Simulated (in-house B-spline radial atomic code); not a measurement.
**Ds⁵⁵⁺: excited configurations in jj coupling**

How much energy does it take to promote electrons of Ds⁵⁵⁺ to other shells? Each configuration is solved by itself and compared with the reference.

Method: Dirac-Hartree-Fock, average of configuration, Fermi nucleus, basis-set limit. Code: in-house B-spline radial atomic code version 1.

### Step 1. Starting point

- element: darmstadtium (Z = 110)
- charge: +55
- electrons: 55
- configuration: 1s2 2s2 2p6 3s2 3p6 3d10 4s2 4p6 4d10 4f-6 4f+3
- Hamiltonian: Dirac-Coulomb
- nucleus: Fermi, rms radius 6.052 fm

In configurations, a minus sign after the shell means j = l − 1/2 and a plus sign j = l + 1/2; the count of electrons follows.

The configuration is taken from the isoelectronic series, and need not be the lowest at this charge.

Input settings:

```ini
Z = 110
electrons = 55.0
configuration = 1s2 2s2 2p6 3s2 3p6 3d10 4s2 4p6 4d10 4f-6 4f+3
hamiltonian = dirac
method = hf
spin_polarised = False
nucleus = fermi
rms_radius = 6.0522139476378785
mass_number = 282
atomic_mass = 282.166174
speed_of_light = 137.035999084
```

The reference is known from an earlier run: -42988.154186 hartree in all. Up to eight levels, counted from the top:

| orbital | occupation | energy (eV) | <r> (bohr) |
| --- | --- | --- | --- |
| 3d5/2 | 6 | -8463.64 | 0.1123 |
| 4s1/2 | 2 | -5237.09 | 0.2310 |
| 4p1/2 | 2 | -5006.01 | 0.2261 |
| 4p3/2 | 4 | -4263.86 | 0.2626 |
| 4d3/2 | 4 | -3911.34 | 0.2518 |
| 4d5/2 | 6 | -3768.80 | 0.2619 |
| 4f5/2 | 6 | -3333.99 | 0.2370 |
| 4f7/2 | 3 | -3288.88 | 0.2415 |

### Step 2. Run with 1s2 2s2 2p6 3s2 3p6 3d10 4s2 4p6 4d10 4f-1 4f+7 7g+1

Changes to the settings of step 1:

```diff
@@ -2,3 +2,3 @@
 electrons = 55.0
-configuration = 1s2 2s2 2p6 3s2 3p6 3d10 4s2 4p6 4d10 4f-6 4f+3
+configuration = 1s2 2s2 2p6 3s2 3p6 3d10 4s2 4p6 4d10 4f-1 4f+7 7g+1
 hamiltonian = dirac
```

From the run's result record (rounded, not every field):

```text
{
  "status": "converged",
  "iterations": 8,
  "energy [hartree]": {"total": -42893.5553939, "kinetic": 60634.7502299, "nuclear": -112422.545625, "coulomb": 9431.53195707, "exact_exchange": -537.291956256},
  "breit [hartree]": {"gaunt": 80.54569, "retardation": -8.109015, "frequency_dependence": -2.345035},
  "qed [hartree]": {"self_energy": 78.38022, "uehling": -26.99088, "wichmann_kroll": 1.68831},
  "recoil [hartree]": 0.04252501,
  "total_with_corrections [hartree]": -42770.3435835,
  "orbitals [hartree, bohr; first row names the columns]": [
    ["name", "occ", "eps", "<r>"],
    ["1s1/2", 2.0, -6833.4651, 0.010167],
    ["2s1/2", 2.0, -1462.9205, 0.041693],
    ["2p1/2", 2.0, -1424.322, 0.032573],
    ["2p3/2", 4.0, -1064.1986, 0.045552],
    ["3s1/2", 2.0, -463.69791, 0.10977],
    ["3p1/2", 2.0, -445.42476, 0.10168],
    ["3p3/2", 4.0, -357.41551, 0.1243],
    ["3d3/2", 4.0, -329.45595, 0.10596],
    ["3d5/2", 6.0, -314.60614, 0.11235],
    ["4s1/2", 2.0, -194.86057, 0.2303],
    ["4p1/2", 2.0, -185.91276, 0.22549],
    ["4p3/2", 4.0, -159.05662, 0.26143],
    ["4d3/2", 4.0, -145.1731, 0.25103],
    ["4d5/2", 6.0, -141.16195, 0.26009],
    ["4f5/2", 1.0, -124.6327, 0.23544],
    ["4f7/2", 7.0, -123.48886, 0.23956],
    ["7g9/2", 1.0, -33.246004, 1.079]
  ],
  "sum_r [bohr^k]": {"-1": 1022.76, "1": 9.882446, "2": 3.424622},
  "energy_minus_base [hartree]": 94.5987917,
  "energy_minus_base_with_corrections [hartree]": 94.4242141
}
```

It took 0.7 s on 1 thread, shared host.

energy_minus_base is the energy less that of the reference run.

### Step 3. Run with 1s2 2s2 2p6 3s2 3p6 3d10 4s2 4p6 4d10 4f-4 4f+4 8s1

Changes to the settings of step 2:

```diff
@@ -2,3 +2,3 @@
 electrons = 55.0
-configuration = 1s2 2s2 2p6 3s2 3p6 3d10 4s2 4p6 4d10 4f-1 4f+7 7g+1
+configuration = 1s2 2s2 2p6 3s2 3p6 3d10 4s2 4p6 4d10 4f-4 4f+4 8s1
 hamiltonian = dirac
```

Main fields:

```text
{
  "status": "converged",
  "iterations": 8,
  "energy [hartree]": {"total": -42896.7822871, "kinetic": 60653.4246744, "nuclear": -112441.763382, "coulomb": 9424.9926037, "exact_exchange": -533.436182931},
  "breit [hartree]": {"gaunt": 80.64247, "retardation": -8.111652, "frequency_dependence": -2.342067},
  "qed [hartree]": {"self_energy": 78.39031, "uehling": -26.99983, "wichmann_kroll": 1.688811},
  "recoil [hartree]": 0.04252097,
  "total_with_corrections [hartree]": -42773.4717258,
  "orbitals [hartree, bohr; first row names the columns]": [
    ["name", "occ", "eps", "<r>"],
    ["1s1/2", 2.0, -6833.36, 0.010167],
    ["2s1/2", 2.0, -1462.8515, 0.041693],
    ["2p1/2", 2.0, -1424.2456, 0.032574],
    ["2p3/2", 4.0, -1064.1202, 0.045552],
    ["3s1/2", 2.0, -463.71172, 0.10978],
    ["3p1/2", 2.0, -445.61046, 0.10174],
    ["3p3/2", 4.0, -357.31292, 0.12429],
    ["3d3/2", 4.0, -329.85976, 0.10613],
    ["3d5/2", 6.0, -314.3282, 0.11228],
    ["4s1/2", 2.0, -194.99979, 0.23034],
    ["4p1/2", 2.0, -186.35449, 0.22548],
    ["4p3/2", 4.0, -159.08121, 0.26155],
    ["4d3/2", 4.0, -145.82941, 0.25076],
    ["4d5/2", 6.0, -140.97669, 0.26041],
    ["4f5/2", 4.0, -124.97097, 0.23542],
    ["4f7/2", 4.0, -123.46955, 0.23977],
    ["8s1/2", 1.0, -32.553233, 1.2928]
  ],
  "sum_r [bohr^k]": {"-1": 1022.935, "1": 10.08631, "2": 3.958598},
  "energy_minus_base [hartree]": 91.3718985,
  "energy_minus_base_with_corrections [hartree]": 91.2960718
}
```

Wall time 0.65 s (1 thread, shared host).

Radial density 4πr²n(r) and radial functions P(r) = rR(r):

```csv
r (bohr),4πr²n,4f7/2,8s1/2
0.00126,82.11,0.0000,0.1537
0.00194,119.7,0.0000,0.1779
0.00299,160.4,0.0000,0.1904
0.00460,190.3,0.0001,0.1759
0.00707,192.6,0.0003,0.1143
0.0109,170.5,0.0015,-0.0108
0.0167,168.7,0.0067,-0.1735
0.0258,210.7,0.0293,-0.2691
0.0396,209.4,0.1124,-0.1173
0.0609,183.1,0.3698,0.2590
0.0938,217.6,0.9686,0.2850
0.144,138.9,1.8218,-0.3478
0.222,139.8,2.1767,-0.1533
0.341,59.23,1.3591,0.5634
0.525,2.932,0.3204,-0.6886
0.808,0.5748,0.0165,0.7555
1.24,0.7234,0.0001,-0.8504
1.91,0.2424,0.0000,-0.4923
2.94,2.367e-05,0.0000,-0.0049
4.52,2.930e-09,0.0000,0.0001
```

On the record's full grid the radial density has clear maxima near r = 0.0057, 0.032, 0.094, 0.22, 0.81, 1.5 bohr.

### Step 4. Run with 1s2 2s2 2p6 3s2 3p6 3d10 4s2 4p6 4d10 4f+8 6d-1

Changes to the settings of step 3:

```diff
@@ -2,3 +2,3 @@
 electrons = 55.0
-configuration = 1s2 2s2 2p6 3s2 3p6 3d10 4s2 4p6 4d10 4f-4 4f+4 8s1
+configuration = 1s2 2s2 2p6 3s2 3p6 3d10 4s2 4p6 4d10 4f+8 6d-1
 hamiltonian = dirac
```

Main fields:

```text
{
  "status": "converged",
  "iterations": 8,
  "energy [hartree]": {"total": -42913.0515298, "kinetic": 60654.111647, "nuclear": -112485.074375, "coulomb": 9459.45036242, "exact_exchange": -541.539164241},
  "breit [hartree]": {"gaunt": 80.58493, "retardation": -8.115018, "frequency_dependence": -2.345505},
  "qed [hartree]": {"self_energy": 78.38367, "uehling": -26.99041, "wichmann_kroll": 1.688281},
  "recoil [hartree]": 0.04254091,
  "total_with_corrections [hartree]": -42789.8030447,
  "orbitals [hartree, bohr; first row names the columns]": [
    ["name", "occ", "eps", "<r>"],
    ["1s1/2", 2.0, -6832.8926, 0.010167],
    ["2s1/2", 2.0, -1462.3796, 0.041694],
    ["2p1/2", 2.0, -1423.7775, 0.032574],
    ["2p3/2", 4.0, -1063.6616, 0.045554],
    ["3s1/2", 2.0, -463.24295, 0.10978],
    ["3p1/2", 2.0, -444.90282, 0.10167],
    ["3p3/2", 4.0, -357.01346, 0.12432],
    ["3d3/2", 4.0, -328.87555, 0.10592],
    ["3d5/2", 6.0, -314.24392, 0.1124],
    ["4s1/2", 2.0, -194.45989, 0.23033],
    ["4p1/2", 2.0, -185.41676, 0.22552],
    ["4p3/2", 4.0, -158.69821, 0.26145],
    ["4d3/2", 4.0, -144.62128, 0.25116],
    ["4d5/2", 6.0, -140.86667, 0.26007],
    ["4f7/2", 8.0, -123.12887, 0.23959],
    ["6d3/2", 1.0, -53.821316, 0.73269]
  ],
  "sum_r [bohr^k]": {"-1": 1023.329, "1": 9.541356, "2": 2.708687},
  "energy_minus_base [hartree]": 75.1026558,
  "energy_minus_base_with_corrections [hartree]": 74.9647529
}
```

Wall time 0.49 s (1 thread, shared host).

### Step 5. 1s2 2s2 2p6 3s2 3p6 3d10 4s2 4p6 4d-4 4d+5 4f-1 4f+8 5g+1

Changes to the settings of step 4:

```diff
@@ -2,3 +2,3 @@
 electrons = 55.0
-configuration = 1s2 2s2 2p6 3s2 3p6 3d10 4s2 4p6 4d10 4f+8 6d-1
+configuration = 1s2 2s2 2p6 3s2 3p6 3d10 4s2 4p6 4d-4 4d+5 4f-1 4f+8 5g+1
 hamiltonian = dirac
```

Main fields:

```text
{
  "status": "converged",
  "iterations": 8,
  "energy [hartree]": {"total": -42907.8528672, "kinetic": 60645.8222851, "nuclear": -112515.089764, "coulomb": 9498.69485865, "exact_exchange": -537.280247194},
  "breit [hartree]": {"gaunt": 80.45243, "retardation": -8.094564, "frequency_dependence": -2.342107},
  "qed [hartree]": {"self_energy": 78.37287, "uehling": -26.99186, "wichmann_kroll": 1.688369},
  "recoil [hartree]": 0.04246919,
  "total_with_corrections [hartree]": -42784.7252608,
  "orbitals [hartree, bohr; first row names the columns]": [
    ["name", "occ", "eps", "<r>"],
    ["1s1/2", 2.0, -6832.6311, 0.010167],
    ["2s1/2", 2.0, -1461.9567, 0.041688],
    ["2p1/2", 2.0, -1423.4297, 0.03257],
    ["2p3/2", 4.0, -1063.1786, 0.045544],
    ["3s1/2", 2.0, -462.35759, 0.10975],
    ["3p1/2", 2.0, -444.10593, 0.10165],
    ["3p3/2", 4.0, -356.07286, 0.12428],
    ["3d3/2", 4.0, -328.13699, 0.10591],
    ["3d5/2", 6.0, -313.2887, 0.11247],
    ["4s1/2", 2.0, -193.48477, 0.23045],
    ["4p1/2", 2.0, -184.57209, 0.22564],
    ["4p3/2", 4.0, -157.68409, 0.26177],
    ["4d3/2", 4.0, -143.89012, 0.25136],
    ["4d5/2", 5.0, -140.01163, 0.26032],
    ["4f5/2", 1.0, -123.27876, 0.23591],
    ["4f7/2", 8.0, -122.1192, 0.24009],
    ["5g9/2", 1.0, -65.489255, 0.44994]
  ],
  "sum_r [bohr^k]": {"-1": 1023.602, "1": 9.242306, "2": 2.319073},
  "energy_minus_base [hartree]": 80.3013185,
  "energy_minus_base_with_corrections [hartree]": 80.0425367
}
```

Wall time 0.64 s (1 thread, shared host).

### Step 6. The excitation energies

| net move | configuration | energy above the reference (eV) | with Breit, QED, recoil (eV) | largest <r> (bohr) |
| --- | --- | --- | --- | --- |
| 6×4f5/2 → 5×4f7/2, 6d3/2 | 1s2 2s2 2p6 3s2 3p6 3d10 4s2 4p6 4d10 4f+8 6d-1 | 2043.65 | 2039.89 | 0.733 |
| 4d5/2, 5×4f5/2 → 5×4f7/2, 5g9/2 | 1s2 2s2 2p6 3s2 3p6 3d10 4s2 4p6 4d-4 4d+5 4f-1 4f+8 5g+1 | 2185.11 | 2178.07 | 0.450 |
| 2×4f5/2 → 4f7/2, 8s | 1s2 2s2 2p6 3s2 3p6 3d10 4s2 4p6 4d10 4f-4 4f+4 8s1 | 2486.36 | 2484.29 | 1.29 |
| 5×4f5/2 → 4×4f7/2, 7g9/2 | 1s2 2s2 2p6 3s2 3p6 3d10 4s2 4p6 4d10 4f-1 4f+7 7g+1 | 2574.16 | 2569.41 | 1.08 |

What this shows: The energies run from 2043.65 eV (6×4f5/2 → 5×4f7/2, 6d3/2) to 2574.16 eV (5×4f5/2 → 4×4f7/2, 7g9/2). These are averages over configurations, without correlation, not spectroscopic levels.
